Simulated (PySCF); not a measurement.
# C2H8GeO (SMILES C[O][GeH2][CH3]) at 6 levels

Wanted: a comparison of 6 runs (HF/3-21G, B3LYP/6-31G*, BHLYP/6-31G*, CAM-B3LYP/6-31G*, M06-2X/6-31G*, wB97X/6-31G*) of C2H8GeO. The job is set up through a Python script.

The calculation is run with PySCF 2.14.0.

2 further runs of the same task are left out: 2 set aside as unsound or not needed.

**1. The system as given**

C2H8GeO: 12 atoms, total charge 0, spin state singlet. As SMILES, `C[O][GeH2][CH3]`. The C4–H12 distance was set to 2.399 Å, away from the relaxed value. At this shape a bond of the SMILES string is far longer than usual.

Bond lengths: C1–O2 1.404 Å, O2–Ge3 1.784 Å, Ge3–C4 1.936 Å, C1–H5 1.093 Å, C1–H6 1.099 Å, C1–H7 1.099 Å, Ge3–H8 1.546 Å, Ge3–H9 1.546 Å, C4–H10 1.090 Å, C4–H11 1.091 Å. Some angles: C1–O2–Ge3 118.3°, O2–Ge3–C4 105.0°, O2–C1–H5 108.3°, O2–C1–H6 112.2°, O2–C1–H7 112.2°, O2–Ge3–H8 108.1°, O2–Ge3–H9 108.1°, C4–Ge3–H8 113.1°, C4–Ge3–H9 113.1°, Ge3–C4–H10 109.7°.

**2. A single-point energy at HF/3-21G (run 1)**

Input file input.py:

```python
from pyscf import gto

system = gto.Mole()
system.atom = '''
C   -0.666289   2.132960   1.122448
O   -0.248789   0.792960   1.100748
Ge  -1.477989  -0.472040   0.833448
C   -0.494689  -2.139940   0.864648
H    0.210511   2.762560   1.294548
H   -1.388589   2.330460   1.926748
H   -1.123589   2.441160   0.171848
H   -2.529989  -0.366440   1.961348
H   -2.163089  -0.196440  -0.524652
H    0.000711  -2.257440   1.828748
H   -1.167089  -2.984640   0.707248
H    1.165400  -2.134000  -0.866500
'''
system.spin = 0
system.max_memory = 1860
system.charge = 0
system.basis = '3-21g'
system.verbose = 3
system.build()

mf = system.RHF()
mf.conv_tol = 1e-10
mf.kernel()
if not mf.converged:
    mf = mf.newton().run(mf.mo_coeff, mf.mo_occ)

e_tot = mf.e_tot
print('Final energy', e_tot)
```

Run with:

```
$ OMP_NUM_THREADS=1 python input.py
```

What it wrote:

```text
converged SCF energy = -2219.54822013806
Final energy -2219.5482201380637
```

Run time: 1.2 s. Hardware: 1 thread of Arm Neoverse V1, shared host; peak memory 0.13 GiB.

**3. A single-point energy at B3LYP/6-31G(d) (spherical functions) (run 2)**

Input file run.py:

```python
from pyscf import gto, dft

mol = gto.Mole()
mol.atom = '''
C     -0.666289     2.132960     1.122448
O     -0.248789     0.792960     1.100748
Ge    -1.477989    -0.472040     0.833448
C     -0.494689    -2.139940     0.864648
H      0.210511     2.762560     1.294548
H     -1.388589     2.330460     1.926748
H     -1.123589     2.441160     0.171848
H     -2.529989    -0.366440     1.961348
H     -2.163089    -0.196440    -0.524652
H      0.000711    -2.257440     1.828748
H     -1.167089    -2.984640     0.707248
H      1.165400    -2.134000    -0.866500
'''
mol.verbose = 3
mol.max_memory = 1860
mol.basis = '6-31g*'
mol.build()

mf = dft.RKS(mol, xc='b3lyp')
mf.conv_tol = 1e-10
mf.grids.level = 5
mf.kernel()
if not mf.converged:
    mf = mf.newton().run(mf.mo_coeff, mf.mo_occ)

etot = mf.e_tot
print('Final energy', etot)
```

Run with:

```
$ OMP_NUM_THREADS=1 python run.py
```

What it wrote:

```text
converged SCF energy = -2232.83472402109
Final energy -2232.83472402109
```

Wall time 36 s (1 thread of Arm Neoverse V1, shared host); peak memory 0.47 GiB.

Runs 3 to 5 aren't shown in full; the table further down has their settings and results.

**4. A single-point energy at wB97X/6-31G(d) (spherical functions) (run 6)**

Input file calc.py:

```python
from pyscf import gto, dft

mol = gto.M(
    atom=[
    ('C', (-0.666289, 2.132960, 1.122448)),
    ('O', (-0.248789, 0.792960, 1.100748)),
    ('Ge', (-1.477989, -0.472040, 0.833448)),
    ('C', (-0.494689, -2.139940, 0.864648)),
    ('H', (0.210511, 2.762560, 1.294548)),
    ('H', (-1.388589, 2.330460, 1.926748)),
    ('H', (-1.123589, 2.441160, 0.171848)),
    ('H', (-2.529989, -0.366440, 1.961348)),
    ('H', (-2.163089, -0.196440, -0.524652)),
    ('H', (0.000711, -2.257440, 1.828748)),
    ('H', (-1.167089, -2.984640, 0.707248)),
    ('H', (1.165400, -2.134000, -0.866500)),
],
    basis='6-31g*',
    verbose=4,
    spin=0,
    max_memory=1860,
    charge=0,
)

myscf = dft.RKS(mol)
myscf.xc = 'wb97x'
myscf.grids.level = 5
myscf.conv_tol = 1e-10
myscf.kernel()
if not myscf.converged:
    myscf = myscf.newton().run(myscf.mo_coeff, myscf.mo_occ)

e_tot = myscf.e_tot
print(f'total energy: {e_tot:.8f} hartree')
```

Run with:

```
$ OMP_NUM_THREADS=1 python calc.py
```

What it wrote:

```text
PySCF version 2.14.0

[... 83 lines left out ...]
converged SCF energy = -2232.77469301259
total energy: -2232.77469301 hartree
```

Wall time 56 s (1 thread of Arm Neoverse V1, shared host); peak memory 0.47 GiB.

**5. Overview of the runs**

```
run                                   level  integration grid   energy (Eh)  dipole moment (D)  HOMO energy (eV)  LUMO energy (eV)  wall time
  1                                HF/3-21G                 –  -2219.548220               2.67             -8.90              0.52      1.2 s
  2      B3LYP/6-31G* (spherical functions)                 5  -2232.834724               2.04             -7.05             -3.33       36 s
  3      BHLYP/6-31G* (spherical functions)                 5  -2232.652182               2.25             -7.96             -2.16       31 s
  4  CAM-B3LYP/6-31G* (spherical functions)                 5  -2232.817119               2.07             -8.39             -2.01       53 s
  5     M06-2X/6-31G* (spherical functions)                 5  -2232.690772               1.87             -8.14             -2.32       59 s
  6      wB97X/6-31G* (spherical functions)                 5  -2232.774693               2.11             -9.36             -1.08       56 s
```

**6. Outcome**

```
            quantity           value
 run 6: total energy  -2232.77469 Eh
run 6: dipole moment          2.11 D
  run 6: HOMO energy        -9.36 eV
  run 6: LUMO energy        -1.08 eV
run 6: HOMO–LUMO gap         8.28 eV
```

**Reading.** The dipole moment (its size) runs from 1.87 D (M06-2X/6-31G*) to 2.67 D (HF/3-21G). The two ends differ in method and basis. The HOMO–LUMO gap runs from 3.71 eV (B3LYP/6-31G*) to 9.42 eV (HF/3-21G). Totals of different functionals can't be ranked against each other. In runs 1, 2, 3, 4, 5, 6 a closed-shell determinant meets a far-stretched bond, which it describes badly. All runs together took 3.9 min, the longest 59 s.
